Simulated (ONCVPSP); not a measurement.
# An ONCV potential for F, from input to tests

Do these settings give a usable potential? It is generated, then checked for transferability, scattering, ghosts and hardness.

Program: ONCVPSP 4.0.1. Reference atom: PBE, scalar-relativistic, spherical and spin-unpolarised. All values are calculated.

## Step 1: The design

The settings as typed:

| Quantity | Value |
| --- | --- |
| element | fluorine (F, Z = 9) |
| type | optimised norm-conserving Vanderbilt (ONCV) |
| frozen core | [He] |
| valence charge | 7 |
| reference configuration | 2s2 2p5 |
| partial waves | 2s: rc 0.75 bohr, ncon 4, nbas 7, qcut 11.3 1/bohr, local; 2p: rc 1.70 bohr, ncon 4, nbas 8, qcut 6.5 1/bohr, 2 projectors, debl 2.3 Ha; d scattering state at 0.3 Ha: rc 1.65 bohr, ncon 4, nbas 7, qcut 5.4 1/bohr, 1 projector |
| local potential | the s channel |
| core correction | Teter function, fcfact 3.25, rcfact 1.2 |

The outer shells as boxes (Hund's rule for the drawing; the calculation is spin-unpolarised):

```
[He] core
2s [↑↓]
2p [↑↓][↑↓][↑ ]
```

The nodes and maxima of the atom's own shells, from an earlier all-electron run, set the scale for the radii.

All-electron outer shells of the reference configuration (PBE, scalar-relativistic, ld1.x):

| shell | level (eV) | outermost node (bohr) | outermost maximum (bohr) |
| --- | --- | --- | --- |
| 1s | -663.37 | – | 0.11 |
| 2s | -29.90 | 0.24 | 0.76 |
| 2p | -11.11 | – | 0.71 |

## Step 2: The generation run

Contents of F.dat:

```
# ATOM AND REFERENCE CONFIGURATION
# atsym  z   nc   nv     iexc    psfile
  F 9.00    1    2        4      upf
#
#   n    l    f
    1    0    2.00
    2    0    2.00
    2    1    5.00
#
# PSEUDOPOTENTIAL AND OPTIMIZATION
# lmax
    2
#
#   l,   rc,      ep,       ncon, nbas, qcut
    0    0.75    0.00    4    7   11.30
    1    1.70    0.00    4    8    6.50
    2    1.65    0.30    4    7    5.40
#
# LOCAL POTENTIAL
# lloc, lpopt,  rc(5),   dvloc0
    0    5    0.75    0.00
#
# VANDERBILT-KLEINMAN-BYLANDER PROJECTORs
# l, nproj, debl
    0    0    3.10
    1    2    2.30
    2    1    2.30
#
# MODEL CORE CHARGE
# icmod, fcfact, rcfact
    3    3.25    1.20
#
# LOG DERIVATIVE ANALYSIS
# epsh1, epsh2, depsh
   -3.00    5.00    0.02
#
# OUTPUT GRID
# rlmax, drl
    6.00    0.01
#
# TEST CONFIGURATIONS
# ncnf
    4
# nvcnf
#   n    l    f
    2
    2    0    2.00
    2    1    4.00
#
    2
    2    0    2.00
    2    1    3.00
#
    2
    2    0    2.00
    2    1    2.00
#
    2
    2    0    1.00
    2    1    6.00
#
```

On the command line:

```bash
$ oncvpsp.x < F.dat > F.out
```

The output, F.out (without the consistency checks and plot data):

```text
ONCVPSP  (Optimized Norm-Conservinng Vanderbilt PSeudopotential)
scalar-relativistic version 4.0.1

#   n    l    f        energy (Ha)
    1    0    2.00    -2.4378532E+01
    2    0    2.00    -1.0987895E+00
    2    1    5.00    -4.0834358E-01

Reference configufation results
  iterations    20
  all-electron total energy (Ha)   -9.97443626D+01

Begin loop to  construct optimized pseudo wave functions
and semi-local pseudopoentials for all angular momenta

Calculating optimized projector #   1

 for l=   0

    Fraction of norm inside rc  0.325067
    Optimizing pswf for qcut=  11.30 a_B^-1,  ecut=  63.84 Ha
    Residual kinetic energy error=  2.38D-04 Ha

    Energy error per electron        Cutoff
         Ha          eV             Ha
         0.01000     0.27211       39.34
         0.00100     0.02721       54.69
         0.00010     0.00272       96.15
         0.00001     0.00027      201.66

   Wellstate for l =  1  n =  4
     eigenvalue =   1.8917
     asymptotic potential =   2.3917
     half-point radius =  3.5448

Calculating optimized projector #   1

 for l=   1

    Fraction of norm inside rc  0.848461
    Optimizing pswf for qcut=   6.50 a_B^-1,  ecut=  21.12 Ha
    Residual kinetic energy error=  4.22D-04 Ha

    Energy error per electron        Cutoff
         Ha          eV             Ha
         0.01000     0.27211       16.02
         0.00100     0.02721       19.69
         0.00010     0.00272       48.66
         0.00001     0.00027       74.34

Calculating optimized projector #   2

 for l=   1

    Fraction of norm inside rc  0.159843
    Optimizing pswf for qcut=   6.50 a_B^-1,  ecut=  21.12 Ha
    Residual kinetic energy error=  2.18D-03 Ha

    Energy error per electron        Cutoff
         Ha          eV             Ha
         0.01000     0.27211       17.86
         0.00100     0.02721       24.12
         0.00010     0.00272       81.59
         0.00001     0.00027       95.83

   Wellstate for l =  2  n =  3
     eigenvalue =   0.3000
     asymptotic potential =   0.8000
     half-point radius =  7.5488

Calculating optimized projector #   1

 for l=   2

    Fraction of norm inside rc  0.008152
    Optimizing pswf for qcut=   5.41 a_B^-1,  ecut=  14.62 Ha
    Residual kinetic energy error=  7.85D-06 Ha

    Energy error per electron        Cutoff
         Ha          eV             Ha
         0.01000     0.27211        0.94
         0.00100     0.02721        3.47
         0.00010     0.00272        8.69
         0.00001     0.00027       14.08

Construct Vanderbilt / Kleinmman-Bylander projectors

B matrix Hermiticity error, ll=   1
   1   2   -1.0009E-04

  Orthonormal projector coefficients -4.9322E+00 -1.7588E+00

Model core correction analysis
  based on d2Exc/dn_idn_j

d2excae - all-electron derivatives

   -5.476619D-02   -4.676711D-02
   -4.676877D-02   -4.516663D-02

d2excps - pseudofunction derivatives with no core correction

   -5.404181D-02   -4.745633D-02
   -4.745744D-02   -4.415526D-02

rms 2nd derivative error    7.900760E-04

rmatch, rhocmatch    0.3584   11.1401

Teter function model core charge with specified parameters

d2excps - pseudofunction derivatives with core correction

   -5.366274D-02   -4.747857D-02
   -4.747970D-02   -4.426765D-02

rms 2nd derivative error    8.714023E-04

Pseudoatom total energy  -23.154023

Diagnostic tests using Vanderbilt-Kleinman-Bylander pseudopotentials
  1 or more projectors used as specified by nproj input data

   l    rcore       rmatch      e in        delta e   norm test  slope test

   0   0.7525286   0.7753770  -1.0987895  -0.0000328   0.9999980   1.0004360

   1   1.7078368   1.7596904  -0.4083436  -0.0000017   1.0000433   1.0000479
   1   1.7078368   1.7596904   1.8916564   0.0000216   1.0000653   1.0000653

   2   1.6575111   1.7078368   0.3000000   0.0000059   1.0000008   1.0000008

 Testing for bound ghosts
   n   l    E NL Schr. Eq   E Basis Diag.   E Cutoff

   2   1       -0.408345       -0.407480    103.79

 Testing for highly-localized positive-energy ghosts
       l    <radius>/rc     E Basis Diag.   E Cutoff

Test configuration 0

   n   l     f        eae           eps        diff
   1   0  2.0000  -24.37853201
   2   0  2.0000   -1.09878951   -1.09882233   -3.28D-05
   2   1  5.0000   -0.40834358   -0.40834524   -1.66D-06

    Total energies and differences
      AE_ref= -9.97443626D+01  AE_tst= -9.97443626D+01  dif=  0.00D+00
      PS_ref= -2.31540233D+01  PS_tst= -2.31540233D+01  dif=  1.63D-13
      PSP excitation error= -1.63D-13

Test configuration 1

   n   l     f        eae           eps        diff
   1   0  2.0000  -25.14104769
   2   0  2.0000   -1.74146106   -1.73914784    2.31D-03
   2   1  4.0000   -1.04032161   -1.02739803    1.29D-02

    Total energies and differences
      AE_ref= -9.97443626D+01  AE_tst= -9.90317940D+01  dif=  7.13D-01
      PS_ref= -2.31540233D+01  PS_tst= -2.24463191D+01  dif=  7.08D-01
      PSP excitation error=  4.86D-03

Test configuration 2

   n   l     f        eae           eps        diff
   1   0  2.0000  -26.10145694
   2   0  2.0000   -2.49865894   -2.48154080    1.71D-02
   2   1  3.0000   -1.80083139   -1.75095207    4.99D-02

    Total energies and differences
      AE_ref= -9.97443626D+01  AE_tst= -9.76211871D+01  dif=  2.12D+00
      PS_ref= -2.31540233D+01  PS_tst= -2.10646145D+01  dif=  2.09D+00
      PSP excitation error=  3.38D-02

Test configuration 3

   n   l     f        eae           eps        diff
   1   0  2.0000  -27.24451375
   2   0  2.0000   -3.35182559   -3.30111262    5.07D-02
   2   1  2.0000   -2.67390524   -2.55346327    1.20D-01

    Total energies and differences
      AE_ref= -9.97443626D+01  AE_tst= -9.53928083D+01  dif=  4.35D+00
      PS_ref= -2.31540233D+01  PS_tst= -1.89181624D+01  dif=  4.24D+00
      PSP excitation error=  1.16D-01

Test configuration 4

   n   l     f        eae           eps        diff
   1   0  2.0000  -24.40167746
   2   0  1.0000   -1.11640207   -1.12391051   -7.51D-03
   2   1  6.0000   -0.42409330   -0.42980311   -5.71D-03

    Total energies and differences
      AE_ref= -9.97443626D+01  AE_tst= -9.90529817D+01  dif=  6.91D-01
      PS_ref= -2.31540233D+01  PS_tst= -2.24617076D+01  dif=  6.92D-01
      PSP excitation error= -9.35D-04
```

It took 2 s on 1 thread, shared host.

Partial waves on a coarse radial grid (AE all-electron, PS pseudo):

```tsv
r (bohr)	2p AE	2p PS
0.085	0.1068	0.0271
0.170	0.3029	0.1051
0.255	0.4954	0.2251
0.340	0.6523	0.3732
0.425	0.7678	0.5323
0.510	0.8446	0.6849
0.595	0.8881	0.8158
0.680	0.9051	0.9144
0.765	0.9021	0.9752
0.850	0.8847	0.9985
0.935	0.8573	0.9875
1.020	0.8233	0.9489
1.105	0.7852	0.8906
1.190	0.7449	0.8220
1.275	0.7037	0.7518
1.360	0.6626	0.6871
1.445	0.6223	0.6316
1.530	0.5832	0.5854
1.615	0.5457	0.5458
1.700	0.5098	0.5098
1.785	0.4758	0.4758
1.870	0.4436	0.4436
1.955	0.4133	0.4133
2.040	0.3848	0.3848
2.125	0.3582	0.3581
2.210	0.3332	0.3332
```

Densities times 4π (e/bohr³); a dash where the program caps the true core:

```tsv
r (bohr)	pseudo valence	true core	model core
0.085	2.306	–	31.98
0.255	7.191	63.1	11.43
0.425	12.86	3.731	1.113
0.595	14.46	0.2379	0.005991
0.765	11.72	0.01597	0.0004414
0.935	7.756	0.001108	3.417e-05
1.105	4.482	7.967e-05	1.247e-06
1.275	2.416	5.904e-06	8.625e-08
1.445	1.322	3.968e-07	0
1.615	0.7694	0	0
1.785	0.462	0	0
1.955	0.2812	0	0
2.125	0.1734	0	0
```

## Step 3: The configuration tests of the same run

The tests as a table, with energies relative to 2s2 2p5.

| valence configuration | charge | ΔE all-electron (eV) | error AE − PS (meV) |
| --- | --- | --- | --- |
| 2s2 2p4 | +1 | 19.390 | +132 |
| 2s2 2p3 | +2 | 57.775 | +920 |
| 2s2 2p2 | +3 | 118.420 | +3157 |
| 2s1 2p6 | 0 | 18.813 | -25 |

## Step 4: Does it scatter like the atom?

Taken from the files of the generation run. The phase is arctan(r·R′/R) of the radial function R, unwrapped, with energies in Ha. A pole is an energy at which the radial function vanishes at the test radius. The pseudo phase is shifted by a multiple of π to meet the all-electron one at the reference energy. Levels narrower than the energy grid can be missing from the poles. The last column is the largest difference on the grid between −0.5 and +0.5 Ha.

```tsv
channel	radius (bohr)	reference (Ha)	poles AE	poles PS	window around the reference with phases within 0.05 rad (Ha)	largest difference near zero (rad)
s	0.76	-1.10	none	none	the whole range	0.001
p	1.73	-0.41	-0.04	-0.04	the whole range	0.000
d	1.68	0.30	3.88	3.99	the whole range	0.000
```

Phases (rad) along the scan:

```tsv
E (Ha)	s AE	s PS	d AE	d PS
-2.98	-0.192	-0.195	1.295	1.295
-2.54	-0.348	-0.350	1.274	1.274
-2.10	-0.496	-0.497	1.246	1.247
-1.66	-0.631	-0.632	1.212	1.212
-1.22	-0.751	-0.751	1.166	1.166
-0.78	-0.855	-0.855	1.101	1.101
-0.34	-0.945	-0.945	1.003	1.004
0.10	-1.022	-1.022	0.843	0.843
0.54	-1.088	-1.089	0.548	0.549
0.98	-1.146	-1.147	0.010	0.012
1.42	-1.196	-1.198	-0.627	-0.623
1.86	-1.239	-1.242	-1.032	-1.027
2.30	-1.278	-1.281	-1.250	-1.244
2.74	-1.312	-1.316	-1.379	-1.373
3.18	-1.343	-1.348	-1.467	-1.459
3.62	-1.371	-1.376	-1.535	-1.524
4.06	-1.396	-1.402	-1.594	-1.579
4.50	-1.419	-1.426	-1.652	-1.631
4.94	-1.440	-1.448	-1.718	-1.685
```

## Step 5: Plane-wave cutoff and ghosts

From the same output: the cutoffs (Ha) at which the residual kinetic energy of the hardest occupied pseudo-wave falls to 1 and 0.1 mHa per electron are 55 Ha and 96 Ha.

The program's own ghost test: no bound ghost flagged; no localised positive-energy state flagged.

Cutoff (Ha) at which the first wave of each channel reaches a given error (Ha per electron):

```tsv
error	s	p	d
1.0e-02	39.3	16.0	0.9
3.2e-03	47.5	17.9	1.7
1.0e-03	54.7	19.7	3.5
3.2e-04	62.0	23.5	5.9
1.0e-04	96.1	48.7	8.7
3.2e-05	174.9	67.5	11.4
1.0e-05	201.7	74.3	14.1
```

## Step 6: Results

```
                                                quantity                   value
  cutoffs for 1 and 0.1 mHa per electron, occupied waves         55 Ha and 96 Ha
                                            bound ghosts              none found
                                          GHOST(+) flags      none at low energy
                            largest test error (AE − PS)  +3157 meV, for 2s2 2p2
largest phase difference near zero energy, channels read               0.001 rad
 rms error of d²Exc/dn², without and with the model core       0.79 and 0.87 mHa
```

In words: By total energies transferability is poor: the largest error is 3157 meV on 118.4 eV, for 2s2 2p2. That test lies far up in energy; among those under 40 eV, nearer to bonding, the largest error is 132 meV. It counts as hard, with 55 Ha needed at the looser tolerance. At the looser tolerance the 2s wave is the slowest; 2p needs 20 Ha. No bound ghost shows below the valence levels. Near zero energy the phases of the channels with partial waves agree within 0.001 rad. These are tests on the free atom; a crystal test is still owed.
